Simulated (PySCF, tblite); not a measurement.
**C₅H₆O₂Se+ (doublet): geometry, infrared bands and EPR parameters**

What infrared bands and EPR parameters should C₅H₆O₂Se+ (doublet) (`O=CO[C+]1[CH][Se]CC1`) show?

The runs use tblite 0.8.0 and PySCF 2.14.0, with density-fitted response routines of our own; the level of theory stands in each step. All values are computed, except where a source is named. Atoms count from 0, in the outputs and in this text.

## (1) Starting geometry

14 atoms, charge 1, multiplicity 2; geometry from: force field or distance geometry start.

Bonds of the start (Å): O0–C1 1.28, C1–O2 1.38, O2–C3 1.40, C3–C4 1.51, C4–Se5 1.97, Se5–C6 1.97, C6–C7 1.53, C7–C3 1.49, C1–H8 1.09, C4–H9 1.13, C6–H10 1.09, C6–H11 1.10, C7–H12 1.12, C7–H13 1.12.

## (2) Optimising the geometry with GFN2-xTB

What the job is given:

```
{"job": {"kind": "relax", "xc": "GFN2-xTB", "basis": "xTB"}, "charge": 1, "multiplicity": 2}
O      1.924300    -2.244200    -1.048200
C      2.430700    -1.155800    -0.611500
O      1.671600    -0.161300    -0.028000
C      0.276800    -0.247700     0.087300
C     -0.525800    -1.278700     0.846600
Se    -1.583700     0.006700     1.900500
C     -1.265200     1.511400     0.667600
C     -0.728200     0.681700    -0.503000
H      3.515700    -1.103700    -0.706900
H     -1.275700    -1.660800     0.086300
H     -2.178300     2.055400     0.433600
H     -0.448300     2.111700     1.104900
H     -1.563700     0.124400    -0.997400
H     -0.250900     1.360600    -1.254100
```

Run with:

```
$ OMP_NUM_THREADS=1 python probes_run.py task.json out
```

The driver reads the jobs from task.json and runs them one after another.

The program printed:

```text
step      E/eV     max force
  0    -664.67562    6.612
  1    -665.15392    8.774
  2    -665.60332    1.790
  3    -665.78888    1.526
  4    -666.15254    1.699
  5    -666.39386    1.521
  6    -666.69972    1.633
  7    -666.91833    1.409
  8    -667.30689    1.732
  9    -667.53144    1.726
 10    -667.73618    1.734
 11    -667.77778    2.246
 12    -667.95542    1.305
 13    -668.06676    1.285
 14    -668.20923    1.232
 15    -668.30810    0.855
 16    -668.37041    0.777
 17    -668.40713    0.795
 18    -668.45007    0.469
 19    -668.49790    0.533
 20    -668.53660    0.484
 21    -668.56148    0.406
 22    -668.59171    0.420
 23    -668.61832    0.442
 24    -668.63181    0.328
 25    -668.64146    0.305
 26    -668.65708    0.355
 27    -668.68148    0.622
 28    -668.71214    0.758
 29    -668.73809    0.573
 30    -668.76381    0.413
 31    -668.78245    0.521
 32    -668.79854    1.021
 33    -668.82721    0.615
 34    -668.86118    0.371
 35    -668.87699    0.329
 36    -668.88658    0.229
 37    -668.89433    0.204
 38    -668.89939    0.181
 39    -668.90450    0.193
 40    -668.91025    0.261
 41    -668.91592    0.279
 42    -668.92206    0.247
 43    -668.93131    0.222
 44    -668.94017    0.285
 45    -668.95297    0.359
 46    -668.96334    0.340
 47    -668.96984    0.441
 48    -668.97495    0.278
 49    -668.97978    0.192
 50    -668.98692    0.400
 51    -668.99081    0.216
 52    -668.99445    0.172
 53    -668.99656    0.083
 54    -668.99795    0.117
 55    -668.99924    0.123
 56    -669.00051    0.114
 57    -669.00181    0.090
 58    -669.00286    0.158
 59    -669.00391    0.093
 60    -669.00479    0.083
 61    -669.00566    0.065
 62    -669.00622    0.066
 63    -669.00684    0.057
 64    -669.00736    0.062
 65    -669.00782    0.064
 66    -669.00828    0.062
 67    -669.00868    0.077
 68    -669.00905    0.054
 69    -669.00932    0.045
 70    -669.00956    0.045
 71    -669.00985    0.067
 72    -669.01007    0.059
 73    -669.01021    0.067
 74    -669.01031    0.053
 75    -669.01041    0.046
 76    -669.01051    0.027
 77    -669.01058    0.026
 78    -669.01062    0.019
 79    -669.01065    0.017
 80    -669.01069    0.017
 81    -669.01073    0.016
 82    -669.01076    0.013
 83    -669.01078    0.009
```

Step by step: (not every step is listed)

```tsv
step	energy from step 0 (eV)	largest force (eV/Å)
0	0.0000	6.6122
1	-0.4783	8.7744
2	-0.9277	1.7903
3	-1.1133	1.5258
4	-1.4769	1.6990
5	-1.7182	1.5210
6	-2.0241	1.6326
7	-2.2427	1.4090
8	-2.6313	1.7318
15	-3.6325	0.8545
22	-3.9161	0.4200
29	-4.0625	0.5734
36	-4.2110	0.2292
43	-4.2557	0.2219
50	-4.3113	0.4004
57	-4.3262	0.0899
64	-4.3317	0.0620
71	-4.3342	0.0673
78	-4.3350	0.0189
79	-4.3350	0.0171
80	-4.3351	0.0172
81	-4.3351	0.0162
82	-4.3351	0.0128
83	-4.3352	0.0090
```

Close pairs (by a distance rule), those that changed most:

```tsv
bond	before (Å)	after (Å)	change (Å)
C3–C4	1.511	1.366	-0.145
C4–Se5	1.970	1.834	-0.136
O0–C1	1.277	1.183	-0.095
O2–C3	1.402	1.335	-0.067
C4–H9	1.134	1.079	-0.055
C7–H13	1.119	1.095	-0.025
C7–H12	1.119	1.095	-0.024
C6–H11	1.104	1.092	-0.012
```

The final coordinates are the input of the step that follows.

## (3) Harmonic vibrations with GFN2-xTB

What the job is given:

```
{"job": {"kind": "ir", "xc": "GFN2-xTB", "basis": "xTB"}, "charge": 1, "multiplicity": 2}
O      1.869020    -2.456537    -0.065748
C      2.056236    -1.568602    -0.824176
O      1.302016    -0.426596    -0.906623
C      0.239196    -0.176454    -0.138650
C     -0.314751    -0.988361     0.809981
Se    -1.776492    -0.285490     1.666898
C     -1.561298     1.354929     0.607430
C     -0.413794     1.146730    -0.371539
H      2.847362    -1.491613    -1.578561
H      0.052367    -1.971906     1.060814
H     -2.507508     1.570177     0.108077
H     -1.367203     2.171849     1.305988
H     -0.763656     1.183527    -1.408898
H      0.337826     1.937874    -0.287158
```

The program printed:

```text
mode    cm-1     km/mol
  1      46.5      0.52
  2      64.5      1.36
  3     151.3      3.06
  4     169.6      2.48
  5     277.1     24.16
  6     329.7      2.16
  7     363.6      1.45
  8     471.1      4.10
  9     497.1      0.36
 10     623.4     27.19
 11     721.3     40.96
 12     726.5     35.59
 13     784.4     21.73
 14     796.0     10.46
 15     884.4      8.51
 16     910.1     88.21
 17     929.6      0.63
 18     986.0    283.92
 19    1065.9     42.61
 20    1070.7      3.63
 21    1090.5    118.31
 22    1126.4      0.94
 23    1175.5     11.63
 24    1213.0     90.79
 25    1291.6     76.38
 26    1302.3     21.13
 27    1385.2     80.39
 28    1413.1     65.41
 29    1494.3    331.03
 30    1802.7    296.33
 31    2921.5      5.96
 32    2936.7      4.74
 33    2962.4      5.86
 34    2968.8     17.36
 35    2982.2     16.45
 36    3080.5     35.80
```

Which atoms move in the most intense modes:

```tsv
cm⁻¹	km/mol	atoms
910	88.2	O2 28 %, C4 20 %, C7 18 %, H9 11 %
986	283.9	C1 32 %, O2 23 %, C7 12 %
1090	118.3	H9 51 %, C4 19 %, O2 16 %
1213	90.8	C3 29 %, H12 22 %, H13 18 %
1292	76.4	H8 35 %, C7 22 %, C3 15 %
1385	80.4	H10 29 %, H11 29 %, H13 16 %, H12 16 %
1494	331.0	C3 61 %, C4 30 %
1803	296.3	C1 54 %, O0 43 %
```

## (4) EPR parameters: B3LYP/def2-TZVP-core+pcH-1

Settings changed since step 3:

```diff
@@ -1,2 +1,2 @@
-{"job": {"kind": "ir", "xc": "GFN2-xTB", "basis": "xTB"}, "charge": 1, "multiplicity": 2}
+{"job": {"kind": "epr", "basis": "pcH-1"}, "charge": 1, "multiplicity": 2}
 O      1.869020    -2.456537    -0.065748
```

Method: UKS B3LYP, def2-TZVP-core on Se, pcH-1 on C H O, non-relativistic, mean-field spin-orbit, GIAO.

The program printed:

```text
UKS, coarse grid
  cycle   1  E = -2745.71295946  |g| = 1.61e+00
  cycle   2  E = -2744.57392753  |g| = 1.75e+00
  cycle   3  E = -2745.42846227  |g| = 1.13e+00
  cycle   4  E = -2745.88448014  |g| = 3.01e-01
  cycle   5  E = -2745.89972940  |g| = 2.27e-01
  cycle   6  E = -2745.91761484  |g| = 4.36e-02
  cycle   7  E = -2745.91852377  |g| = 2.24e-02
  cycle   8  E = -2745.91875619  |g| = 7.97e-03
  cycle   9  E = -2745.91877591  |g| = 3.19e-03
  cycle  10  E = -2745.91877947  |g| = 1.42e-03
  cycle  11  E = -2745.91878229  |g| = 5.54e-04
UKS, final grid
  cycle   1  E = -2745.91880411  |g| = 8.68e-04
  cycle   2  E = -2745.91880315  |g| = 1.67e-03
  cycle   3  E = -2745.91880448  |g| = 1.02e-04
  cycle   4  E = -2745.91880448  |g| = 5.33e-05
  cycle   5  E = -2745.91880448  |g| = 3.04e-05
  cycle   6  E = -2745.91880448  |g| = 1.35e-05
E = -2745.91880448 Eh   <S^2> = 0.7549 (exact 0.7500)
g shifts (ppm)      1          2          3
  rmc          -235       -235       -235
  gc            -23         52         47
  oz_so         256      38119      69143
  total          -2      37937      68956
hyperfine (MHz)  atom isotope    a_iso     a_fc   dipolar eigenvalues
    0   17O      -1.01      -0.72     -4.96      2.25      2.72
    1   13C      -0.58      -0.57     -0.52     -0.16      0.68
    2   17O      -6.98      -7.52    -22.30     10.75     11.55
    3   13C      17.75      17.47    -24.44    -22.73     47.18
    4   13C      -1.62      -3.78    -12.52    -10.26     22.78
    5  77Se       5.36      27.55   -284.63   -265.83    550.47
    6   13C      -6.65      -7.62     -2.71     -1.25      3.96
    7   13C     -10.45     -10.61     -1.30     -0.49      1.80
    8    1H      -1.88      -1.89     -1.53     -1.34      2.87
    9    1H      -8.38      -8.76     -4.74     -3.33      8.07
   10    1H      37.90      37.83     -3.22     -1.28      4.49
   11    1H      48.73      48.69     -3.22     -1.33      4.55
   12    1H      56.81      56.79     -2.65     -1.53      4.19
   13    1H      46.94      46.92     -2.78     -1.32      4.10
```

Run time: 3.9 min. Hardware: 1 thread of Arm Neoverse V1, shared host; peak memory 1.3 GiB.

Principal g values 2.00232, 2.04026, 2.07128; g(iso) = 2.03795, against 2.00232 for a free electron.

Hyperfine couplings; where a row names several nuclei, a(iso) is their mean (it holds for fast rotation or exchange) and the dipolar term the largest among them:

```tsv
nuclei	isotope	a(iso) (MHz)	a(iso) (G, at g = 2.0023)	largest dipolar term (MHz)
H12, H13	1H	51.9	18.5	4.2
H10, H11	1H	43.3	15.5	4.6
C3	13C	17.7	6.3	47.2
C7	13C	-10.4	-3.7	1.8
H9	1H	-8.4	-3.0	8.1
O2	17O	-7.0	-2.5	-22.3
C6	13C	-6.7	-2.4	4.0
Se5	77Se	5.4	1.9	550.5
H8	1H	-1.9	-0.7	2.9
C4	13C	-1.6	-0.6	22.8
O0	17O	-1.0	-0.4	-5.0
C1	13C	-0.6	-0.2	0.7
```

Mulliken spin populations:

O0 0.02; C1 0.00; O2 0.05; C3 0.25; C4 0.08; Se5 0.57; C6 -0.02; C7 -0.02; H8 0.00; H9 0.00; H10 0.01; H11 0.02; H12 0.02; H13 0.02

In first order the couplings over 0.8 MHz of 1H give 36 distinct lines over 71.6 G, if the averaged nuclei exchange fast.

Orbitals, density, ELF and potential are computed afterwards from the orbital file.

ELF in a plane through or near 10 of the atoms.

Values, 10 rows by 14 columns:
```
0.00 0.00 0.00 0.00 0.00 0.00 0.00 0.00 0.00 0.00 0.00 0.00 0.00 0.00
0.00 0.00 0.00 0.00 0.00 0.00 0.01 0.04 0.64 0.74 0.20 0.00 0.00 0.00
0.00 0.00 0.00 0.02 0.01 0.79 0.85 0.21 0.42 0.73 0.58 0.01 0.00 0.00
0.00 0.00 0.33 0.82 0.82 0.35 0.95 0.83 0.40 0.20 0.25 0.00 0.00 0.00
0.00 0.00 0.56 0.79 0.80 0.03 0.75 0.57 0.33 0.79 0.34 0.04 0.00 0.00
0.00 0.00 0.05 0.58 0.49 0.75 0.63 0.92 0.74 0.29 0.65 0.10 0.00 0.00
0.00 0.01 0.98 1.00 0.29 0.81 0.53 0.45 0.32 0.23 0.09 0.02 0.00 0.00
0.00 0.00 0.26 0.84 0.01 0.41 0.09 0.15 0.34 0.05 0.00 0.00 0.00 0.00
0.00 0.00 0.00 0.00 0.00 0.00 0.00 0.01 0.02 0.00 0.00 0.00 0.00 0.00
0.00 0.00 0.00 0.00 0.00 0.00 0.00 0.00 0.00 0.00 0.00 0.00 0.00 0.00
```
The map spans 12.0 Å across and 9.1 Å up, centred on the molecule. Atoms in the plane (x, y in Å): O0 (-3.0, 0.9), C1 (-2.7, -0.3), O2 (-1.4, -0.8), C3 (-0.3, -0.1), C4 (-0.2, 1.3), Se5 (1.5, 1.9), C6 (2.2, 0.1), C7 (1.0, -0.8), H8 (-3.4, -1.1), H9 (-1.1, 2.0).

On the surface of density 0.002 e/bohr³ the electrostatic potential runs from 2.04 V near O0 to 5.66 V near Se5.

The spin density lies nearest to Se5 50 %; C3 20 %; C4 11 %.

## (5) Outcome

| quantity | value |
| --- | --- |
| strongest single infrared mode (GFN2-xTB) | 1494 cm⁻¹, 331 km/mol |
| zero-point energy (GFN2-xTB) | 61.5 kcal/mol |
| g(iso) (B3LYP) | 2.03795 |
| ⟨S²⟩ | 0.755 (exact 0.75) |
| largest a(iso) (averaged by class) | 1H on H12, H13, 51.9 MHz |

In words: Relaxing lowered the energy by 4.335 eV in 83 steps; the close pair that moved most is C3–C4, from 1.511 to 1.366 Å. All 36 modes are real, so the xTB geometry is a minimum. The strongest single mode, at 1494 cm⁻¹, moves mainly C3. GFN2-xTB is a fitted tight-binding method: band positions and strengths are rough. Its intensities can rank the bands wrongly. The largest share of the spin, 0.57 e, sits on Se5. The isotropic g lies 35.6 ppt above the free-electron value. The hyperfine terms hold no scalar relativity, which the heavier nuclei need.
